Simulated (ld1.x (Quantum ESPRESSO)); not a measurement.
# A TM potential for neodymium, from input to tests

Do these settings give a usable potential? It is generated, then checked for transferability, scattering, ghosts and hardness.

The numbers are computed with ld1.x (Quantum ESPRESSO) 7.5 (PBE, scalar-relativistic, spin-unpolarised reference atom).

## 1. The design

The settings as typed:

```json
{"element": "neodymium (Nd, Z = 60)", "type": "norm-conserving Troullier–Martins (Kleinman–Bylander form)", "frozen core": "[Xe]", "valence charge": "6", "reference configuration": "4f4 5d0 6s2 6p0", "partial waves": "6s (bound): rc 3.95 bohr; 6p (bound, empty): rc 3.85 bohr; 5d (bound, empty): rc 3.80 bohr; 4f (bound): rc 1.10 bohr", "local potential": "all-electron potential smoothed inside 2.35 bohr (lloc = -2)", "core correction": "a·sin(br)/r model core inside 0.65 bohr"}
```

The outer shells as boxes (Hund's rule for the drawing; the calculation is spin-unpolarised):

```
[Xe] core
4f [↑ ][↑ ][↑ ][↑ ][  ][  ][  ]
5d [  ][  ][  ][  ][  ]
6s [↑↓]
6p [  ][  ][  ]
```

The nodes and maxima of the atom's own shells, from an earlier all-electron run, set the scale for the radii.

All-electron outer shells of the reference configuration (PBE, scalar-relativistic, ld1.x):

```json
{"shell": "5s", "level (eV)": "-40.46", "outermost node (bohr)": "0.72", "outermost maximum (bohr)": "1.32"}
{"shell": "5p", "level (eV)": "-22.09", "outermost node (bohr)": "0.77", "outermost maximum (bohr)": "1.50"}
{"shell": "6s", "level (eV)": "-3.50", "outermost node (bohr)": "1.77", "outermost maximum (bohr)": "3.78"}
{"shell": "5d", "level (eV)": "-1.92", "outermost node (bohr)": "0.88", "outermost maximum (bohr)": "2.24"}
{"shell": "4f", "level (eV)": "-1.75", "outermost node (bohr)": "–", "outermost maximum (bohr)": "0.67"}
{"shell": "6p", "level (eV)": "-1.23", "outermost node (bohr)": "2.14", "outermost maximum (bohr)": "5.04"}
```

## 2. The generation run

Nd.in

```
 &input
   title='Nd', zed=60., rel=1, dft='PBE', iswitch=3,
   config='[Xe] 4f4 5d0 6s2 6p0',
   nld=4, rlderiv=4.30, eminld=-2.0, emaxld=5.0, deld=0.02
 /
 &inputp
   pseudotype=2, tm=.true., lloc=-2, rcloc=2.35,
   nlcc=.true., rcore=0.65,
   file_pseudopw='Nd.UPF', file_wfcaegen='ae.wfc', file_wfcncgen='nc.wfc', file_beta='beta', file_chi='chi'
 /
4
6S  1  0   2.00   0.00  3.95  3.95  0.0
6P  2  1   0.00   0.00  3.85  3.85  0.0
5D  3  2   0.00   0.00  3.80  3.80  0.0
4F  4  3   4.00   0.00  1.10  1.10  0.0
 &test
   configts(1)='4f4 5d0 6s2 6p0'
 /
```

The run is started by

```
$ ld1.x < Nd.in > Nd.out
```

The output, Nd.out (without the banner and most projector matrices):

```text
     Program LD1 v.7.5
     --------------------------- All-electron run ----------------------------

     Nd
     scalar relativistic calculation

     atomic number is 60.00
     dft =PBE   lsd =0 sic =0 latt =0  beta=0.20 tr2=1.0E-14
     Exchange-correlation= PBE
                           (   1   4   3   4   0   0   0)
     mesh =1257 r(mesh) = 100.04854 a.u. xmin = -7.00 dx = 0.01250
     1 Ry =  13.60569312 eV, c = 137.03599908

     n l     nl                  e(Ry)          e(Ha)          e(eV)
     1 0     1S 1( 2.00)     -3190.1189     -1595.0594    -43403.7785
     2 0     2S 1( 2.00)      -515.9784      -257.9892     -7020.2431
     2 1     2P 1( 6.00)      -461.2298      -230.6149     -6275.3515
     3 0     3S 1( 2.00)      -111.9436       -55.9718     -1523.0700
     3 1     3P 1( 6.00)       -94.6801       -47.3401     -1288.1884
     4 0     4S 1( 2.00)       -22.2614       -11.1307      -302.8824
     4 1     4P 1( 6.00)       -16.6084        -8.3042      -225.9694
     3 2     3D 1(10.00)       -70.7413       -35.3706      -962.4844
     5 0     5S 1( 2.00)        -2.9740        -1.4870       -40.4628
     5 1     5P 1( 6.00)        -1.6235        -0.8117       -22.0885
     4 2     4D 1(10.00)        -8.5754        -4.2877      -116.6739
     4 3     4F 1( 4.00)        -0.1287        -0.0644        -1.7511
     5 2     5D 1( 0.00)        -0.1409        -0.0705        -1.9173
     6 0     6S 1( 2.00)        -0.2574        -0.1287        -3.5017
     6 1     6P 1( 0.00)        -0.0905        -0.0453        -1.2318

     final scf error:  2.0E-15 reached in  33 iterations

     Etot =  -19247.976099 Ry,   -9623.988049 Ha, -261882.056035 eV

     Ekin =   20487.125564 Ry,   10243.562782 Ha,  278741.543393 eV
     Encl =  -46749.361189 Ry,  -23374.680594 Ha, -636057.462031 eV
     Eh   =    7458.516287 Ry,    3729.258143 Ha,  101478.283748 eV
     Exc  =    -444.256760 Ry,    -222.128380 Ha,   -6044.421145 eV

     normalization and overlap integrals

     s(1S/1S) =  1.000000  <r> =   0.0236  <r2> =    0.0008  r(max) =   0.0151
     s(2S/2S) =  1.000000  <r> =   0.1010  <r2> =    0.0120  r(max) =   0.0857
     s(2P/2P) =  1.000000  <r> =   0.0888  <r2> =    0.0096  r(max) =   0.0693
     s(3S/3S) =  1.000000  <r> =   0.2663  <r2> =    0.0810  r(max) =   0.2449
     s(3P/3P) =  1.000000  <r> =   0.2645  <r2> =    0.0811  r(max) =   0.2389
     s(4S/4S) =  1.000000  <r> =   0.6073  <r2> =    0.4161  r(max) =   0.5659
     s(4P/4P) =  1.000000  <r> =   0.6431  <r2> =    0.4703  r(max) =   0.5875
     s(3D/3D) =  1.000000  <r> =   0.2417  <r2> =    0.0688  r(max) =   0.1956
     s(5S/5S) =  1.000000  <r> =   1.4729  <r2> =    2.4409  r(max) =   1.3240
     s(5P/5P) =  1.000000  <r> =   1.7289  <r2> =    3.3995  r(max) =   1.5003
     s(4D/4D) =  1.000000  <r> =   0.7070  <r2> =    0.5802  r(max) =   0.6176
     s(4F/4F) =  1.000001  <r> =   1.1296  <r2> =    1.8440  r(max) =   0.6657
     s(5D/5D) =  1.000000  <r> =   3.3226  <r2> =   13.7749  r(max) =   2.2382
     s(6S/6S) =  1.000000  <r> =   4.4360  <r2> =   22.3352  r(max) =   3.7835
     s(6P/6P) =  1.000000  <r> =   6.1391  <r2> =   43.2793  r(max) =   5.0438

     ------------------------ End of All-electron run ------------------------

     --------------------- Generating NC pseudopotential ---------------------

      Generating local potential from pseudized AE potential:
      Matching radius rcloc =   2.3500
      Enforcing V''(0)=0 (lloc=-2)

      Local pseudo, rcloc= 2.353 Estimated cut-off energy=     5.84 Ry

      Computing core charge for nlcc:

       r > 0.66 : true rho core
       r < 0.66 : rho core = a sin(br)/r    a=  72.07  b=   3.56

      Integrated core pseudo-charge :  29.81

      Wfc   6S  rcut= 3.978  Using Troullier-Martins method

      Wfc   6P  rcut= 3.879  Using Troullier-Martins method

      Wfc   5D  rcut= 3.784  Using Troullier-Martins method

      Wfc   4F  rcut= 1.111  Using Troullier-Martins method

     ------------------- End of pseudopotential generation -------------------

     [... the all-electron block is printed once more ...]


     Computing logarithmic derivative in   4.31426
     Computing logarithmic derivative in   4.31426
     Computing the partial wave expansion
     R is outside the sphere for l=    0 j= 0.00
     R is outside the sphere for l=    1 j= 0.00
     R is outside the sphere for l=    2 j= 0.00
     R is outside the sphere for l=    3 j= 0.00

     ---------------------- Testing the pseudopotential ----------------------

     Nd
     scalar relativistic calculation

     atomic number is 60.00   valence charge is  6.00
     dft =PBE   lsd =0 sic =0 latt =0  beta=0.20 tr2=1.0E-14
     mesh =1257 r(mesh) = 100.04854 xmin = -7.00 dx = 0.01250

     n l     nl             e AE (Ry)        e PS (Ry)    De AE-PS (Ry)
     4 3     4F   1( 4.00)       -0.12871       -0.12863       -0.00008
     3 2     5D   1( 0.00)       -0.14092       -0.14092        0.00000
     1 0     6S   1( 2.00)       -0.25737       -0.25737        0.00000
     2 1     6P   1( 0.00)       -0.09054       -0.09054       -0.00000

     eps = 5.5E-15  iter =  9

     Etot =  -19247.976099 Ry,   -9623.988049 Ha, -261882.056035 eV
     Etotps =   -93.600524 Ry,     -46.800262 Ha,   -1273.500004 eV

     Ekin =      94.225796 Ry,      47.112898 Ha,    1282.007261 eV
     Encl =     -41.558988 Ry,     -20.779494 Ha,    -565.438834 eV
     Ehrt =      18.334859 Ry,       9.167429 Ha,     249.458462 eV
     Ecxc =     -85.801291 Ry,     -42.900646 Ha,   -1167.386036 eV
     (Ecc =     -74.576917 Ry,     -37.288458 Ha,   -1014.670645 eV)
     Epseu=     -78.800900 Ry,     -39.400450 Ha,   -1072.140857 eV

     ---------------------- End of pseudopotential test ----------------------
```

It took 2.3 s on 1 thread of Neoverse-V1, shared host. (Generation and the later configuration tests together.)

All-electron and pseudo partial waves u(r) = r·R(r), from the program's wave files:

```
r (bohr)    6s AE   6s PS
   0.198  -0.1036  0.0116
   0.395   0.1182  0.0238
   0.593   0.0993  0.0374
   0.790  -0.0847  0.0530
   0.988  -0.2155  0.0715
   1.185  -0.2455  0.0936
   1.383  -0.1981  0.1205
   1.580  -0.1068  0.1524
   1.778   0.0027  0.1902
   1.975   0.1120  0.2333
   2.173   0.2124  0.2811
   2.370   0.2984  0.3311
   2.568   0.3698  0.3810
   2.765   0.4260  0.4272
   2.963   0.4689  0.4671
   3.160   0.4999  0.4983
   3.358   0.5208  0.5201
   3.555   0.5330  0.5329
   3.753   0.5377  0.5377
   3.950   0.5361  0.5361
   4.148   0.5290  0.5290
   4.345   0.5176  0.5176
   4.542   0.5025  0.5025
   4.740   0.4845  0.4845
   4.938   0.4643  0.4643
   5.135   0.4427  0.4427
```

(Part 1 of 2 ends here.)
